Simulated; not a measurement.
# Mo4Ru: what a guessed cell relaxes into, part 3 of 4

Where does this trial cell of Mo4Ru go when cell and atoms are let free?

DFT PBE, scalar-relativistic, plane waves, PAW. The steps go on from the part before.

## 4. Spin check on a coarse mesh

The input, input.yaml:

```yaml
crystal:
  lattice:
    - [4.5321900671, 0.0, 0.0]
    - [0.0, 4.5321900671, 0.0]
    - [0.0, 0.0, 4.5321900671]
  atoms:
    - { symbol: Mo, position: [0.6939664912, 0.6939664912, 0.6939664912], spin: 1.0 }
    - { symbol: Mo, position: [0.3060335088, 0.3060335088, 0.6939664912], spin: 1.0 }
    - { symbol: Mo, position: [0.3060335088, 0.6939664912, 0.3060335088], spin: 1.0 }
    - { symbol: Mo, position: [0.6939664912, 0.3060335088, 0.3060335088], spin: 1.0 }
    - { symbol: Ru, position: [0.0, 0.0, 0.0], spin: 1.0 }
basis:
  ecutwfc: 420
kpoints:
  mp_grid: { grid: [4, 4, 4] }
hamiltonian:
  xc: pbe
scf:
  occupations: { method: gaussian, width: 0.1 }
  lower_state_search: "off"
output:
  forces: true
  stress: true
  eigenvalues: true
  populations: true
magnetization:
  spin_polarized: true
```

Run with:

```sh
> dft run input.yaml --threads 1 --pin off --max-ram 2560MiB --backend cpu --events-out ev --progress --plain --runs-dir out
```

What it wrote, cut to the lines that bear on the results:

```text
[...]
SCF converged after 15 iterations
Magnetization: -0.0000 μB (36.0000 up, 36.0000 down)
Absolute magnetization: 0.0000 μB (∫|ρ↑−ρ↓|, with the PAW one-centre terms)
Spin contamination: 0.0000 ħ² per cell (⟨S²⟩ above its minimum at these occupations)
[...]
       -0.000000       0.008427       0.000000
       -0.000000       0.000000       0.008427
  P = ⅓ Tr σ = 0.0084 GPa (0.084 kbar)
--- Band table (eV; the first three rows and the last of 20) ---
[...]
--- Löwdin populations: 5 sites ---
  site symbol       q [e]    m [muB]
     0     Mo     13.9306    -0.0000
     1     Mo     13.9306    -0.0000
     2     Mo     13.9306    -0.0000
     3     Mo     13.9306    -0.0000
     4     Ru     15.9174     0.0000
  spilling = 0.005003 (of n_electrons = 72.000000)
```

Run time: 26 s. Hardware: 1 thread of Intel Xeon at 2.50GHz (Skylake/Cascade Lake), shared host; peak memory 0.39 GiB.

Site by site:

| atom | Löwdin electrons |
| --- | --- |
| Mo1 | 13.93 |
| Mo2 | 13.93 |
| Mo3 | 13.93 |
| Mo4 | 13.93 |
| Ru5 | 15.92 |

The Löwdin counts miss 0.36 of the 72 electrons, which the atomic orbitals do not span, so they are no charges.

The same cell is solved with trial moments on Mo and Ru. The largest site moment that stays is 0.00 μB and the cell's total 0.00 μB. The workflow keeps spin only above 0.25 μB on a site, so the next run goes without spin.

## 5. Full relaxation

The end of the coarse run is made exact in the group found at a tolerance of 0.06 Å and reduced to its primitive cell.

The input, input.yaml:

```yaml
crystal:
  lattice:
    - [4.5321900671, 0.0, 0.0]
    - [0.0, 4.5321900671, 0.0]
    - [0.0, 0.0, 4.5321900671]
  atoms:
    - { symbol: Mo, position: [0.6939664912, 0.6939664912, 0.6939664912] }
    - { symbol: Mo, position: [0.3060335088, 0.3060335088, 0.6939664912] }
    - { symbol: Mo, position: [0.3060335088, 0.6939664912, 0.3060335088] }
    - { symbol: Mo, position: [0.6939664912, 0.3060335088, 0.3060335088] }
    - { symbol: Ru, position: [0.0, 0.0, 0.0] }
basis:
  ecutwfc: 420
kpoints:
  mp_grid: { grid: [8, 8, 8] }
hamiltonian:
  xc: pbe
scf:
  occupations: { method: gaussian, width: 0.1 }
output:
  forces: true
  stress: true
  eigenvalues: true
relax:
  adjacent_minimum: "off"
  f_tol: 0.01
  max_steps: 80
  cell: { stress_tol: 0.05 }
```

Run with:

```sh
> dft run input.yaml --threads 1 --pin off --max-ram 2560MiB --backend cpu --events-out ev --progress --plain --runs-dir out
```

What it wrote:

```text
Warning: RAYON_NUM_THREADS=1 ignored (pool sized by the plan → 1); use --threads N
Engine: dft, x86_64-unknown-linux-gnu
Pseudopotentials: kind: paw
Pseudopotential: Mo, paw, valence charge 14, recommended cutoff 420 eV (normal), Mo.paw
Pseudopotential: Ru, paw, valence charge 16, recommended cutoff 420 eV (normal), Ru.paw
Functional definition: PBE
  parameter kappa = 0.804
  parameter beta = 0.06672455060314922
  exchange = pbe_x(kappa = kappa, mu = beta*pi^2/3)
  correlation = pbe_c(beta = beta)
Crystal: 5 atoms, lattice volume = 93.095 Å³
Basis set: ecut = 420 eV, 1839 PW (Γ), exchange–correlation on 64×64×64 points (8 copies of the dense FFT grid, shifted against one another)
Bands: 44, of which v1, the nominal top of the filled ones, is band 36 counted from 1 (35 counted from 0)
Symmetry: 24 space group operations
Space group: P-43m (ITA 215), of the structure as read, at distance tolerance 4.5e-5 Å
k-points: 35 of 512 (time reversal used)
Non-local potential: Mo, projectors of the file, l = 0: 3, l = 1: 2, l = 2: 2, l = 3: 1
Non-local potential: Ru, projectors of the file, l = 0: 3, l = 1: 2, l = 2: 2, l = 3: 1
PAW form: soft (Blöchl's): semilocal exchange-correlation on the pseudo side does not see the compensation charge
PAW one-centre angular grid: Mo, 590 points (default); XC on 64 Gauss nodes
PAW one-centre angular grid: Ru, 590 points (default); XC on 64 Gauss nodes
Initial density: superposition of atomic densities (neutral atoms: chi_scale 0, normalization atom), corrected by the library's trained network
Initial wavefunctions: pseudopotential atomic-orbital guess
Functional: x = pbe(κ = 0.804, μ = 0.2195149727645171), c = pbe(β = 0.06672455060314922)
SCF iter   1: F=—  HF=-25696.843170 eV  |F-HF|=—  |Δ(HF+E_count)|=         —  Δρ=1.22e-2  dr2=1.24e-1  ethr=1.77e-3  ⟨swp⟩=4.8  Hψ=5205  notcnv=0
preconditioner: auto → Kerker (q_TF=auto, 2.614 Å⁻¹)  [metal: Δε(μ)=0.024 eV  Ē_g=3.963 eV  σ=0.100 eV  W_gap=0.14  n_scr=26 (ndim 8)  ℏωp=21.8 eV  f_vac=0.000  D(μ)=5.38/eV (n_scr^D=56)]
SCF iter   2: F=—  HF=-25696.829810 eV  |F-HF|=—  |Δ(HF+E_count)|=   1.34e-2  Δρ=5.90e-3  dr2=2.52e-2  ethr=1.73e-4  ⟨swp⟩=1.0  Hψ=1820  notcnv=0
SCF iter   3: F=—  HF=-25696.826318 eV  |F-HF|=—  |Δ(HF+E_count)|=   3.49e-3  Δρ=9.95e-4  dr2=7.14e-4  ethr=3.51e-5  ⟨swp⟩=2.1  Hψ=1961  notcnv=0
SCF iter   4: F=—  HF=-25696.826301 eV  |F-HF|=—  |Δ(HF+E_count)|=   1.68e-5  Δρ=1.91e-4  dr2=4.31e-5  ethr=9.92e-7  ⟨swp⟩=2.3  Hψ=2204  notcnv=0
SCF iter   5: F=—  HF=-25696.826357 eV  |F-HF|=—  |Δ(HF+E_count)|=   5.54e-5  Δρ=5.77e-5  dr2=3.63e-6  ethr=5.99e-8  ⟨swp⟩=2.4  Hψ=2345  notcnv=0
SCF iter   6: F=—  HF=-25696.826357 eV  |F-HF|=—  |Δ(HF+E_count)|=   3.16e-7  Δρ=1.11e-5  dr2=1.12e-7  ethr=5.04e-9  ⟨swp⟩=2.0  Hψ=2124  notcnv=0
SCF iter   7: F=-25696.826357 eV  HF=-25696.826357 eV  |F-HF|=7.28e-11  |Δ(HF+E_count)|=   1.84e-8  Δρ=1.88e-6  dr2=2.84e-9  ethr=1.39e-10  ⟨swp⟩=7.3  Hψ=5131  notcnv=0
the search or the solves at the SCF's close seem to have found levels that the self-consistency loop had missed (the run counts 1). By its estimate they hold under 1e-12 electrons; where the run keeps them, the occupations were computed again with them
SCF 1 converged in 7 iterations: F = -25696.826357 eV  dr2 = 2.84e-9
relax step   1: F+E_penalty+E_count = -25696.82635656 eV  Δ(F+E_penalty+E_count) = +0.000e0 eV  max|allowed force component| = 3.884e-2 eV/Å  Δτ_max = 0.0000 Å  P = -0.087 GPa  Ω = 93.095 Å³  (7 SCF iters, dr2 threshold 1.00e-7 eV, accepted)
Crystal: 5 atoms, lattice volume = 92.930 Å³
Initial density: handed on by an earlier stage of this run
Initial wavefunctions: those handed on with the density
iter 1 solved again at ethr=1.70e-7 eV; its pass at ethr=3.10e-3 eV (dr2=1.23e-4 eV) is discarded
SCF iter   1: F=—  HF=-25696.826639 eV  |F-HF|=—  |Δ(HF+E_count)|=         —  Δρ=3.66e-4  dr2=1.24e-4  ethr=1.70e-7  ⟨swp⟩=2.0  Hψ=6648  notcnv=0
preconditioner: auto → Kerker (q_TF=auto, 2.615 Å⁻¹)  [metal: Δε(μ)=0.011 eV  Ē_g=3.970 eV  σ=0.100 eV  W_gap=0.06  n_scr=26 (ndim 8)  ℏωp=21.8 eV  f_vac=0.000  D(μ)=5.62/eV (n_scr^D=56)]
SCF iter   2: F=—  HF=-25696.826631 eV  |F-HF|=—  |Δ(HF+E_count)|=   8.27e-6  Δρ=2.13e-4  dr2=4.48e-5  ethr=1.70e-7  ⟨swp⟩=1.0  Hψ=1540  notcnv=0
SCF iter   3: F=—  HF=-25696.826671 eV  |F-HF|=—  |Δ(HF+E_count)|=   4.06e-5  Δρ=2.14e-5  dr2=7.17e-7  ethr=6.23e-8  ⟨swp⟩=2.5  Hψ=2035  notcnv=0
iter 4 did not close the SCF: its close was put off for the readings that it lacked (scf_convergence_deferred on its scf_iter line)
SCF iter   4: F=-25696.826671 eV  HF=-25696.826671 eV  |F-HF|=3.02e-9  |Δ(HF+E_count)|=   5.88e-8  Δρ=5.86e-6  dr2=1.46e-8  ethr=9.96e-10  ⟨swp⟩=2.0  Hψ=2081  notcnv=0
iter 5 did not close the SCF: its close was put off for the readings that it lacked (scf_convergence_deferred on its scf_iter line)
SCF iter   5: F=-25696.826671 eV  HF=-25696.826671 eV  |F-HF|=1.42e-9  |Δ(HF+E_count)|=   4.09e-9  Δρ=1.43e-6  dr2=2.47e-9  ethr=2.02e-11  ⟨swp⟩=2.1  Hψ=2553  notcnv=0
SCF iter   6: F=-25696.826671 eV  HF=-25696.826671 eV  |F-HF|=3.64e-12  |Δ(HF+E_count)|=  3.64e-11  Δρ=3.04e-7  dr2=7.87e-11  ethr=3.43e-12  ⟨swp⟩=1.3  Hψ=3866  notcnv=0
SCF 2 converged in 6 iterations: F = -25696.826671 eV  dr2 = 7.87e-11
relax step   2: F+E_penalty+E_count = -25696.82667122 eV  Δ(F+E_penalty+E_count) = -3.147e-4 eV  max|allowed force component| = 2.724e-3 eV/Å  Δτ_max = 0.0022 Å  P = +0.107 GPa  Ω = 92.930 Å³  energy of the carried Pulay correction = +4.339e-5 eV  (6 SCF iters, dr2 threshold 9.43e-8 eV, accepted)
Crystal: 5 atoms, lattice volume = 93.023 Å³
iter 1 solved again at ethr=1.40e-8 eV; its pass at ethr=3.10e-3 eV (dr2=1.01e-5 eV) is discarded
SCF iter   1: F=—  HF=-25696.826612 eV  |F-HF|=—  |Δ(HF+E_count)|=         —  Δρ=8.33e-5  dr2=1.19e-5  ethr=1.40e-8  ⟨swp⟩=2.0  Hψ=6656  notcnv=0
preconditioner: auto → Kerker (q_TF=auto, 2.614 Å⁻¹)  [metal: Δε(μ)=0.011 eV  Ē_g=3.965 eV  σ=0.100 eV  W_gap=0.06  n_scr=26 (ndim 8)  ℏωp=21.8 eV  f_vac=0.000  D(μ)=5.62/eV (n_scr^D=56)]
SCF iter   2: F=—  HF=-25696.826661 eV  |F-HF|=—  |Δ(HF+E_count)|=   4.95e-5  Δρ=3.93e-5  dr2=2.66e-6  ethr=1.40e-8  ⟨swp⟩=1.0  Hψ=1540  notcnv=0
SCF iter   3: F=—  HF=-25696.826661 eV  |F-HF|=—  |Δ(HF+E_count)|=   1.79e-7  Δρ=6.80e-6  dr2=6.81e-8  ethr=3.70e-9  ⟨swp⟩=2.3  Hψ=1976  notcnv=0
iter 4 did not close the SCF: its close was put off for the readings that it lacked (scf_convergence_deferred on its scf_iter line)
SCF iter   4: F=-25696.826661 eV  HF=-25696.826661 eV  |F-HF|=7.46e-10  |Δ(HF+E_count)|=   2.95e-9  Δρ=1.50e-6  dr2=2.27e-9  ethr=9.46e-11  ⟨swp⟩=2.1  Hψ=2042  notcnv=0
iter 5 did not close the SCF: its close was put off for the readings that it lacked (scf_convergence_deferred on its scf_iter line)
SCF iter   5: F=-25696.826661 eV  HF=-25696.826661 eV  |F-HF|=4.73e-11  |Δ(HF+E_count)|=  4.47e-10  Δρ=3.03e-7  dr2=1.02e-10  ethr=3.15e-12  ⟨swp⟩=2.0  Hψ=2802  notcnv=0
SCF iter   6: F=-25696.826661 eV  HF=-25696.826661 eV  |F-HF|=7.28e-12  |Δ(HF+E_count)|=  1.46e-11  Δρ=8.79e-8  dr2=8.43e-12  ethr=1.00e-12  ⟨swp⟩=1.0  Hψ=3220  notcnv=0
SCF 3 converged in 6 iterations: F = -25696.826661 eV  dr2 = 8.43e-12
relax step   3: F+E_penalty+E_count = -25696.82666127 eV  Δ(F+E_penalty+E_count) = +9.956e-6 eV  max|allowed force component| = 4.409e-3 eV/Å  Δτ_max = 0.0001 Å  P = -0.068 GPa  Ω = 93.023 Å³  energy of the carried Pulay correction = +1.883e-5 eV  (6 SCF iters, dr2 threshold 2.84e-8 eV, accepted)
Crystal: 5 atoms, lattice volume = 92.992 Å³
iter 1 solved again at ethr=7.70e-9 eV; its pass at ethr=3.10e-3 eV (dr2=5.55e-6 eV) is discarded
SCF iter   1: F=—  HF=-25696.826628 eV  |F-HF|=—  |Δ(HF+E_count)|=         —  Δρ=5.35e-5  dr2=6.14e-6  ethr=7.70e-9  ⟨swp⟩=2.1  Hψ=6610  notcnv=0
preconditioner: auto → Kerker (q_TF=auto, 2.614 Å⁻¹)  [metal: Δε(μ)=0.010 eV  Ē_g=3.967 eV  σ=0.100 eV  W_gap=0.06  n_scr=26 (ndim 8)  ℏωp=21.8 eV  f_vac=0.000  D(μ)=5.62/eV (n_scr^D=56)]
SCF iter   2: F=—  HF=-25696.826678 eV  |F-HF|=—  |Δ(HF+E_count)|=   4.97e-5  Δρ=2.70e-5  dr2=1.65e-6  ethr=7.70e-9  ⟨swp⟩=1.0  Hψ=1540  notcnv=0
SCF iter   3: F=—  HF=-25696.826678 eV  |F-HF|=—  |Δ(HF+E_count)|=   1.83e-7  Δρ=3.81e-6  dr2=3.58e-8  ethr=2.29e-9  ⟨swp⟩=2.1  Hψ=1898  notcnv=0
iter 4 did not close the SCF: its close was put off for the readings that it lacked (scf_convergence_deferred on its scf_iter line)
SCF iter   4: F=-25696.826678 eV  HF=-25696.826678 eV  |F-HF|=2.66e-10  |Δ(HF+E_count)|=   3.73e-9  Δρ=8.51e-7  dr2=7.03e-10  ethr=4.97e-11  ⟨swp⟩=2.0  Hψ=2085  notcnv=0
iter 5 did not close the SCF: its close was put off for the readings that it lacked (scf_convergence_deferred on its scf_iter line)
SCF iter   5: F=-25696.826678 eV  HF=-25696.826678 eV  |F-HF|=6.18e-11  |Δ(HF+E_count)|=  7.64e-11  Δρ=2.46e-7  dr2=8.73e-11  ethr=1.00e-12  ⟨swp⟩=2.0  Hψ=2778  notcnv=0
SCF iter   6: F=-25696.826678 eV  HF=-25696.826678 eV  |F-HF|=3.64e-12  |Δ(HF+E_count)|=  1.09e-11  Δρ=5.44e-8  dr2=3.51e-12  ethr=1.00e-12  ⟨swp⟩=1.0  Hψ=3221  notcnv=0
SCF 4 converged in 6 iterations: F = -25696.826678 eV  dr2 = 3.51e-12
relax step   4: F+E_penalty+E_count = -25696.82667794 eV  Δ(F+E_penalty+E_count) = -1.667e-5 eV  max|allowed force component| = 1.980e-4 eV/Å  Δτ_max = 0.0001 Å  P = +0.000 GPa  Ω = 92.992 Å³  energy of the carried Pulay correction = +2.698e-5 eV  (6 SCF iters, dr2 threshold 1.15e-8 eV, accepted)
Initial wavefunctions: pseudopotential atomic-orbital guess (no wavefunctions were taken with the density)
iter 1 solved again at ethr=4.51e-7 eV; its pass at ethr=3.10e-3 eV (dr2=3.25e-4 eV) is discarded
SCF iter   1: F=—  HF=-25696.826596 eV  |F-HF|=—  |Δ(HF+E_count)|=         —  Δρ=2.91e-6  dr2=3.23e-9  ethr=4.51e-7  ⟨swp⟩=3.0  Hψ=8719  notcnv=0
eigensolver tolerance schedule: the retry pair's looser diagonalisation over-reported the residual by 100644.11 of it (diagonalisation noise at an unbounded share of the residual, at the tolerance the schedule requests for it); recorded, not acted on — ethr = c·dr2/N_el stays at c = 1.0e-1
SCF iter   2: F=—  HF=-25696.826651 eV  |F-HF|=—  |Δ(HF+E_count)|=   5.51e-5  Δρ=1.59e-6  dr2=1.06e-9  ethr=4.48e-12  ⟨swp⟩=3.1  Hψ=3935  notcnv=0
SCF iter   3: F=—  HF=-25696.826651 eV  |F-HF|=—  |Δ(HF+E_count)|=  1.38e-10  Δρ=9.83e-7  dr2=3.52e-10  ethr=1.48e-12  ⟨swp⟩=1.0  Hψ=1540  notcnv=0
iter 4 did not close the SCF: its close was put off for the readings that it lacked (scf_convergence_deferred on its scf_iter line)
SCF iter   4: F=-25696.826651 eV  HF=-25696.826651 eV  |F-HF|=1.09e-11  |Δ(HF+E_count)|=  6.55e-11  Δρ=9.52e-8  dr2=4.78e-12  ethr=1.00e-12  ⟨swp⟩=3.0  Hψ=2847  notcnv=0
iter 5 did not close the SCF: its close was put off for the readings that it lacked (scf_convergence_deferred on its scf_iter line)
SCF iter   5: F=-25696.826651 eV  HF=-25696.826651 eV  |F-HF|=0.00e0  |Δ(HF+E_count)|=  7.28e-12  Δρ=1.75e-8  dr2=3.73e-13  ethr=1.00e-12  ⟨swp⟩=1.0  Hψ=1540  notcnv=0
iter 6 did not close the SCF: its close was put off for the readings that it lacked (scf_convergence_deferred on its scf_iter line)
SCF iter   6: F=-25696.826651 eV  HF=-25696.826651 eV  |F-HF|=3.64e-12  |Δ(HF+E_count)|=  3.64e-12  Δρ=8.62e-9  dr2=8.76e-14  ethr=1.00e-12  ⟨swp⟩=1.0  Hψ=1540  notcnv=0
iter 7 did not close the SCF: its close was put off for the readings that it lacked (scf_convergence_deferred on its scf_iter line)
SCF iter   7: F=-25696.826651 eV  HF=-25696.826651 eV  |F-HF|=3.64e-12  |Δ(HF+E_count)|=  3.64e-12  Δρ=3.12e-9  dr2=8.57e-15  ethr=1.00e-12  ⟨swp⟩=1.0  Hψ=1540  notcnv=0
SCF iter   8: F=-25696.826651 eV  HF=-25696.826651 eV  |F-HF|=0.00e0  |Δ(HF+E_count)|=    0.00e0  Δρ=1.03e-9  dr2=9.23e-16  ethr=1.00e-12  ⟨swp⟩=1.0  Hψ=3221  notcnv=0
SCF 5 converged in 8 iterations: F = -25696.826651 eV  dr2 = 9.23e-16
relax step   5: F+E_penalty+E_count = -25696.82665114 eV  Δ(F+E_penalty+E_count) = +2.680e-5 eV  max|allowed force component| = 2.005e-4 eV/Å  Δτ_max = 0.0000 Å  P = +0.000 GPa  Ω = 92.992 Å³  stress off target by 4.33e-4 GPa  SCF on the basis re-selected at this cell (its energy is not comparable with the rows above)  (8 SCF iters)
basis re-selected at this cell: Δ(F+E_penalty+E_count) = +2.680e-5 eV, ΔP = +0.000 GPa vs the last step (what re-selecting the basis moved, of the pressure what is left beyond the Pulay correction that the steps carried, after the strain that the cell walked since its last selection, with what the two solves' SCF thresholds leave and, on support functions, any second-order correction that the steps lacked; it is no measure of the basis error at this ecutwfc). This SCF's stress stands 4.33e-4 GPa from its target on what of the cell is left free (relax.cell.stress_tol is 5.00e-2 GPa) and its largest allowed force component is 2.00e-4 eV/Å (relax.f_tol is 1.00e-2 eV/Å): within both
SCF converged after 8 iterations
Free energy (F): -25696.826651 eV
Harris-Foulkes:  -25696.826651 eV  (|F-HF|=0.00e0)
Internal energy: -25696.798567 eV  (E = F + TS)
E sigma→0 (E₀):  -25696.812609 eV
Entropy (-TS):   -0.028085 eV (-5.617 meV/atom)
Fermi energy:    16.814257 eV
--- Per-component energies (eV) ---
  E_band       = -594.069092
  E_kinetic    = 2281.273164
  E_local      = -5871.323990  (includes V_loc(G=0)·N_el)
  E_nonlocal   = 925.167489
  E_hartree    = 2011.597395
  E_xc         = -919.690259
  E_vxc        = -1148.676265  (∫ρ·V_xc dr)
  E_paw        = -16270.052812  (= ΣΔE_a)
  E_vpaw       = -803.704278  (= ΣTr[D̂ρ^β])
  E_aug_tail   = 0.000002  (compensation charges beyond the density's cutoff)
  E_ewald      = -7853.769555
  E_smearing   = -0.028085  (= −TS)
  E_closure    = 0.000000  (closes the sum)
  Σ components = -25696.826651   (vs F -25696.826651, Δ=0.00e0)
--- Forces (eV/Å), atoms counted from 1 ---
  atom   1  Mo     0.00020047     0.00020047     0.00020047
  atom   2  Mo    -0.00020047    -0.00020047     0.00020047
  atom   3  Mo    -0.00020047     0.00020047    -0.00020047
  atom   4  Mo     0.00020047    -0.00020047    -0.00020047
  atom   5  Ru     0.00000000     0.00000000     0.00000000
  max |Σ_I F_I| component: 1.41e-16 eV/Å
--- Stress (GPa, compression-positive) ---
        0.000433       0.000000      -0.000000
        0.000000       0.000433       0.000000
        0.000000       0.000000       0.000433
  P = ⅓ Tr σ = 0.0004 GPa (0.004 kbar)
--- Band table (eV; the first three rows and the last of 35) ---
  k-point 0: bands = ["-55.7175", "-44.2000", "-43.8685", "-43.8685", "-43.8685", "-25.8200", "-25.8200", "-25.8200", "-19.2462", "-18.3981", "-18.3981", "-18.3981", "-18.3888", "-18.3888", "-17.7348", "-17.7348", "-17.7348", "-17.4892", "-17.4892", "-17.4892", "10.6664", "12.4595", "12.6442", "12.6442", "12.6442", "12.6842", "12.6842", "14.5083", "14.5083", "14.5083", "15.0802", "15.0802", "16.2443", "16.2443", "16.2443", "18.4116", "18.4116", "19.0822", "19.0822", "19.0822", "19.5288", "19.5288", "19.5288", "20.0174"]
  k-point 1: bands = ["-55.7175", "-44.1990", "-43.8696", "-43.8684", "-43.8684", "-25.8209", "-25.8200", "-25.8200", "-19.2382", "-18.4343", "-18.4064", "-18.4064", "-18.3847", "-18.3484", "-17.7394", "-17.7286", "-17.7286", "-17.5020", "-17.4869", "-17.4869", "10.8199", "12.2006", "12.6826", "12.6826", "12.7562", "12.7573", "12.9278", "14.5313", "14.5615", "14.5615", "15.0685", "15.0839", "16.0594", "16.2398", "16.2398", "18.0254", "18.3140", "18.7845", "18.7845", "19.1670", "19.3134", "19.4672", "19.4672", "19.4899"]
  k-point 2: bands = ["-55.7175", "-44.1964", "-43.8723", "-43.8684", "-43.8684", "-25.8232", "-25.8200", "-25.8200", "-19.2187", "-18.4671", "-18.4256", "-18.4256", "-18.3745", "-18.3044", "-17.7507", "-17.7146", "-17.7146", "-17.5341", "-17.4811", "-17.4811", "11.2626", "11.9825", "12.7734", "12.7734", "12.9232", "12.9542", "13.1335", "14.7015", "14.7326", "14.7326", "14.9890", "15.0072", "15.6910", "16.1791", "16.1791", "17.4785", "17.8903", "18.3602", "18.3602", "18.4729", "18.7677", "19.1728", "19.1728", "19.4656"]
  k-point 34: bands = ["-55.7174", "-44.1671", "-43.8797", "-43.8797", "-43.8797", "-25.8217", "-25.8217", "-25.8217", "-19.2459", "-18.5720", "-18.5720", "-18.5720", "-18.1592", "-18.1592", "-17.6724", "-17.6724", "-17.6724", "-17.5312", "-17.5312", "-17.5312", "11.9513", "13.3123", "13.3123", "13.3123", "13.8031", "13.8031", "14.0447", "14.0447", "14.0447", "14.6704", "14.6704", "14.6704", "16.6710", "16.6710", "16.6710", "16.8259", "16.8259", "16.8259", "17.1236", "17.1236", "17.6174", "19.5380", "19.5380", "19.8576"]
--- Relaxed structure (4 steps of the walk, 4 accepted, 1 SCFs on fresh bases) ---
  F+E_penalty+E_count = -25696.82665114 eV   max|allowed force component| = 2.005e-4 eV/Å   (the final SCF, on the basis selected at the relaxed cell)
  cell:  # Å, volume = 92.9922 Å³
    - [4.530528277227132, -1.0271626370065257e-33, 4.108650548026103e-33]
    - [-1.0271626370065257e-33, 4.530528277227132, 4.060502299416422e-33]
    - [4.108650548026103e-33, 4.060502299416422e-33, 4.530528277227132]
  atoms:
    - { symbol: Mo, position: [0.6942177387237107, 0.6942177387237107, 0.6942177387237107] }
    - { symbol: Mo, position: [0.3057822612762893, 0.3057822612762893, 0.6942177387237107] }
    - { symbol: Mo, position: [0.3057822612762893, 0.6942177387237107, 0.3057822612762893] }
    - { symbol: Mo, position: [0.6942177387237107, 0.3057822612762893, 0.3057822612762893] }
    - { symbol: Ru, position: [1.9735862332730018e-20, 1.7941693029751183e-21, 2.0333918767055646e-20] }
```

Wall time 2 min (1 thread of Intel Xeon at 2.50GHz (Skylake/Cascade Lake), shared host); peak memory 0.43 GiB.

The steps of the relaxation:

| step | energy from step 1 (eV/cell) | largest force component (eV/Å) | pressure (GPa) | volume (Å³) |
| --- | --- | --- | --- | --- |
| 1 | 0.0000 | 0.0388 | -0.09 | 93.09 |
| 2 | -0.0003 | 0.0027 | 0.11 | 92.93 |
| 3 | -0.0003 | 0.0044 | -0.07 | 93.02 |
| 4 | -0.0003 | 0.0002 | 0.00 | 92.99 |
| 5 | -0.0003 | 0.0002 | 0.00 | 92.99 |

Step 1 is the start. Step 5 repeats the geometry before it on a plane-wave basis chosen anew for that cell, so its energy need not be comparable with the rows above.

|  | before | after | change |
| --- | --- | --- | --- |
| a (Å) | 4.532 | 4.531 | 0.0 % |
| b (Å) | 4.532 | 4.531 | 0.0 % |
| c (Å) | 4.532 | 4.531 | 0.0 % |
| volume (Å³/atom) | 18.62 | 18.60 | -0.1 % |
| shortest distance (Å) | 2.402 | 2.400 | -0.1 % |
| space group (0.01 Å) | P-43m | P-43m | same |

Forces and stress were held to the start's 24 operations: a distortion of lower symmetry was not tested.

[end of part 3 of 4]
